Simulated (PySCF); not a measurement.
# C2F3Si (SMILES [C]#C[Si](F)(F)F) at 6 levels

Wanted: a comparison of 6 runs (UHF/3-21G, UTPSS/6-31G, UB3LYP/6-31G*, UPBE0/6-31G**, UB3LYP/pcseg-2, UPBE/cc-pVTZ) of C2F3Si. 

Program for the calculation: PySCF 2.14.0.

## 1. The system as given

C2F3Si: 6 atoms, total charge 0, spin state doublet. As SMILES, `[C]#C[Si](F)(F)F`. The coordinates come from a PBE0-D4/def2-TZVP relaxation.

Bond lengths: C1–C2 1.209 Å, C2–Si3 1.796 Å, Si3–F4 1.568 Å, Si3–F5 1.568 Å, Si3–F6 1.568 Å. Angles: C1–C2–Si3 180.0°, C2–Si3–F4 110.5°, C2–Si3–F5 110.4°, C2–Si3–F6 110.5°, F4–Si3–F5 108.5°, F4–Si3–F6 108.5°, F5–Si3–F6 108.5°.

## 2. Energy and forces at UHF/3-21G (run 1)

Input file run.py:

```python
# [C]#C[Si](F)(F)F
from pyscf import gto, scf

mol = gto.M(
    atom='''
C       -0.330200      -2.361200       0.703200
C       -0.165800      -1.214800       0.356500
Si       0.078600       0.488400      -0.158600
F       -1.011900       0.906200      -1.204900
F        1.491100       0.664500      -0.816000
F       -0.019800       1.452900       1.073600
''',
    charge=0,
    basis='3-21g',
    spin=1,
    max_memory=1860,
    verbose=3,
)

mf = scf.UHF(mol)
mf.conv_tol = 1e-10
mf.kernel()
if not mf.converged:
    mf = mf.newton().run(mf.mo_coeff, mf.mo_occ)

e_final = mf.e_tot
print('E(%s) = %.9f' % ('HF', e_final))
grad = mf.nuc_grad_method().kernel()
dip = mf.dip_moment()
pop, q = mf.mulliken_pop()
```

Started as:

```bash
$ OMP_NUM_THREADS=1 python run.py
```

The log of the run:

```text
converged SCF energy = -659.499902773027  <S^2> = 1.2245913  2S+1 = 2.428655
E(HF) = -659.499902773
--------------- UHF gradients ---------------
         x                y                z
0 C     0.0044627864     0.0311079665    -0.0094076363
1 C    -0.0026239584    -0.0183065293     0.0055334924
2 Si     0.0036768335     0.0253860669    -0.0076161760
3 F     0.0174984123    -0.0110232886     0.0185876682
4 F    -0.0240578884    -0.0070276482     0.0121554729
5 F     0.0010438146    -0.0201365673    -0.0192528212
----------------------------------------------
Dipole moment(X, Y, Z, Debye): -0.32862, -2.29159,  0.69359
 ** Mulliken pop       alpha | beta **
pop of  0 C 1s        0.99551 | 0.99116
pop of  0 C 2s        0.26276 | 0.15542
pop of  0 C 3s        0.68410 | 0.17195
pop of  0 C 2px       0.35504 | 0.09957
pop of  0 C 2py       0.43558 | 0.11103
pop of  0 C 2pz       0.36086 | 0.10040
pop of  0 C 3px       0.37575 | 0.08903
pop of  0 C 3py       0.29342 | 0.04705
pop of  0 C 3pz       0.36979 | 0.08599
pop of  1 C 1s        0.99393 | 0.99411
pop of  1 C 2s        0.19415 | 0.20010
pop of  1 C 3s        0.34717 | 0.52536
pop of  1 C 2px       0.12461 | 0.33680
pop of  1 C 2py       0.31092 | 0.32177
pop of  1 C 2pz       0.13810 | 0.33571
pop of  1 C 3px       0.14866 | 0.45499
[... 35 lines of this table left out ...]
pop of  5 F 3s        0.77127 | 0.77122
pop of  5 F 2px       0.42969 | 0.43066
pop of  5 F 2py       0.40991 | 0.41101
pop of  5 F 2pz       0.39434 | 0.39431
pop of  5 F 3px       0.53021 | 0.53043
pop of  5 F 3py       0.50874 | 0.50908
pop of  5 F 3pz       0.49860 | 0.49856
In total            27.00000 | 26.00000
 ** Mulliken atomic charges   ( Nelec_alpha | Nelec_beta ) **
charge of  0C =      0.01559  (     4.13281      1.85160 )
charge of  1C =     -0.61952  (     2.65307      3.96645 )
charge of  2Si =      2.13947  (     5.95027      5.91026 )
charge of  3F =     -0.51185  (     4.75462      4.75723 )
charge of  4F =     -0.51185  (     4.75462      4.75723 )
charge of  5F =     -0.51184  (     4.75462      4.75723 )
```

Wall time 1 s (1 thread of AMD EPYC 9R45 (Zen 5), shared host); peak memory 0.13 GiB.

## 3. Energy and forces at UTPSS/6-31G (run 2)

Input file start.xyz:

```xyz
6

C     -0.330200    -2.361200     0.703200
C     -0.165800    -1.214800     0.356500
Si     0.078600     0.488400    -0.158600
F     -1.011900     0.906200    -1.204900
F      1.491100     0.664500    -0.816000
F     -0.019800     1.452900     1.073600
```

Input file run.py:

```python
import pyscf.grad
from pyscf import gto, dft

mol = gto.M(
    atom='start.xyz',
    spin=1,
    basis='6-31g',
    max_memory=1860,
    charge=0,
    verbose=4,
)

calc0 = dft.UKS(mol, xc='tpss')
calc0.conv_tol = 1e-10
calc0.grids.level = 5
calc0.kernel()
if not calc0.converged:
    calc0 = calc0.newton().run(calc0.mo_coeff, calc0.mo_occ)

e_tot = calc0.e_tot
print(f'total energy: {e_tot:.8f} hartree')
grad = calc0.Gradients().kernel()
dip = calc0.dip_moment()
pop, q = calc0.mulliken_pop()
```

Started as:

```bash
$ OMP_NUM_THREADS=1 python run.py
```

The log of the run:

```text
PySCF version 2.14.0

[... 60 lines left out ...]
WARN: HOMO -0.238368658524368 >= LUMO -0.238296272473374
[... 50 lines left out ...]
converged SCF energy = -665.100489304627  <S^2> = 0.78226743  2S+1 = 2.0320112
total energy: -665.10048930 hartree
[... 13 lines left out ...]
Dipole moment(X, Y, Z, Debye): -0.27875, -1.94360,  0.58824
[... 12 lines left out ...]
charge of  5F =     -0.39396  (     4.69774      4.69622 )
```

Wall time 19 s (1 thread of AMD EPYC 9R45 (Zen 5), shared host); peak memory 0.62 GiB.

## 4. Energy and gradient at UB3LYP/6-31G(d) (spherical functions) (run 3)

Input file input.py:

```python
from pyscf import gto, dft

system = gto.Mole()
system.atom = '''
C   -0.330200  -2.361200   0.703200
C   -0.165800  -1.214800   0.356500
Si   0.078600   0.488400  -0.158600
F   -1.011900   0.906200  -1.204900
F    1.491100   0.664500  -0.816000
F   -0.019800   1.452900   1.073600
'''
system.verbose = 4
system.basis = '6-31g*'
system.max_memory = 1860
system.spin = 1
system.charge = 0
system.build()

mf = dft.UKS(system, xc='b3lyp')
mf.grids.level = 5
mf.conv_tol = 1e-10
mf.kernel()
if not mf.converged:
    mf = mf.newton().run(mf.mo_coeff, mf.mo_occ)

etot = mf.e_tot
print('Final energy', etot)
grad = mf.nuc_grad_method().kernel()
mf.analyze()
```

Started as:

```bash
$ OMP_NUM_THREADS=1 python input.py
```

The log of the run:

```text
PySCF version 2.14.0

[... 55 lines left out ...]
WARN: HOMO -0.321668372375377 >= LUMO -0.321668372375378
[... 55 lines left out ...]
Final energy -665.2325753402821
[... 15 lines left out ...]
Nuclear Repulsion Energy =             286.699050596448274
[... 1 line left out ...]
Two-electron Energy =                  539.704463241611620
[... 1 line left out ...]
DFT Exchange-Correlation Energy =      -63.326153137117480
[... 4 lines left out ...]
MO #2   energy= -24.7179821824479  | -24.7179832216229  occ= 1 | 1
[... 2 lines left out ...]
MO #88  energy= 3.06753083313406   | 3.09977131777727   occ= 0 | 0
[... 114 lines left out ...]
Dipole moment(X, Y, Z, Debye): -0.17995, -1.25496,  0.38001
```

It took 20 s on 1 thread of AMD EPYC 9R45 (Zen 5), shared host; peak memory 0.88 GiB.

Runs 4 to 5 aren't shown in full; the table further down has their settings and results.

## 5. Energy and forces at UPBE/cc-pVTZ (run 6)

Input file input.py:

```python
# [C]#C[Si](F)(F)F
import pyscf.grad
from pyscf import gto, dft

mol = gto.M(
    atom='''
C     -0.623988    -4.462021     1.328855
C     -0.313317    -2.295639     0.673687
Si     0.148532     0.922942    -0.299711
F     -1.912214     1.712470    -2.276931
F      2.817771     1.255723    -1.542017
F     -0.037417     2.745583     2.028810
''',
    spin=1,
    unit='bohr',
    max_memory=1860,
    verbose=4,
    basis='cc-pvtz',
)

ks = dft.UKS(mol)
ks.xc = 'pbe'
ks.conv_tol = 1e-10
ks.grids.level = 5
ks.kernel()
if not ks.converged:
    ks = ks.newton().run(ks.mo_coeff, ks.mo_occ)

etot = ks.e_tot
print(f'total energy: {etot:.8f} hartree')
grad = ks.Gradients().kernel()
ks.analyze()
```

Started as:

```bash
$ OMP_NUM_THREADS=1 python input.py
```

The log of the run:

```text
PySCF version 2.14.0

[... 62 lines left out ...]
WARN: HOMO -0.242487326025179 >= LUMO -0.242437464974454
[... 55 lines left out ...]
total energy: -664.88189200 hartree
[... 15 lines left out ...]
Nuclear Repulsion Energy =             286.699040955960470
[... 1 line left out ...]
Two-electron Energy =                  540.009110287370504
[... 1 line left out ...]
DFT Exchange-Correlation Energy =      -62.677000270746930
[... 4 lines left out ...]
MO #2   energy= -24.284831041104   | -24.284799999024   occ= 1 | 1
[... 2 lines left out ...]
MO #184 energy= 14.2659599407027   | 14.2955106523562   occ= 0 | 0
[... 210 lines left out ...]
Dipole moment(X, Y, Z, Debye): -0.14825, -1.03413,  0.31319
```

It took 62 s on 1 thread of AMD EPYC 9R45 (Zen 5), shared host; peak memory 2.6 GiB.

## 6. Overview of the runs

| run | level | integration grid | energy (Eh) | dipole moment (D) | HOMO energy (eV) | LUMO energy (eV) | wall time |
| --- | --- | --- | --- | --- | --- | --- | --- |
| 1 | UHF/3-21G | – | -659.499903 | 2.42 | -12.95 | 0.70 | 1 s |
| 2 | UTPSS/6-31G | 5 | -665.100489 | 2.05 | -8.29 | -6.71 | 19 s |
| 3 | UB3LYP/6-31G* (spherical functions) | 5 | -665.232575 | 1.32 | -8.81 | -5.71 | 20 s |
| 4 | UPBE0/6-31G** (spherical functions) | 5 | -664.722468 | 1.39 | -9.14 | -5.14 | 20 s |
| 5 | UB3LYP/pcseg-2 | 5 | -665.467467 | 1.44 | -9.22 | -6.15 | 91 s |
| 6 | UPBE/cc-pVTZ | 5 | -664.881892 | 1.09 | -8.08 | -6.81 | 62 s |

## 7. Outcome

```
                                 quantity          value
                      run 6: total energy  -664.88189 Eh
                     run 6: dipole moment         1.09 D
run 6: HOMO energy (highest over α and β)       -8.08 eV
 run 6: LUMO energy (lowest over α and β)       -6.81 eV
                              run 6: ⟨S²⟩          0.772
          run 6: largest force on an atom     1.189 eV/Å
```

**Reading.** The dipole moment (its size) runs from 1.09 D (UPBE/cc-pVTZ) to 2.42 D (UHF/3-21G). The two ends differ in method and basis. Totals of different functionals can't be ranked against each other. Spin contamination of the reference: run 1 ⟨S²⟩ = 1.22. All runs together took 3.5 min, the longest 91 s.
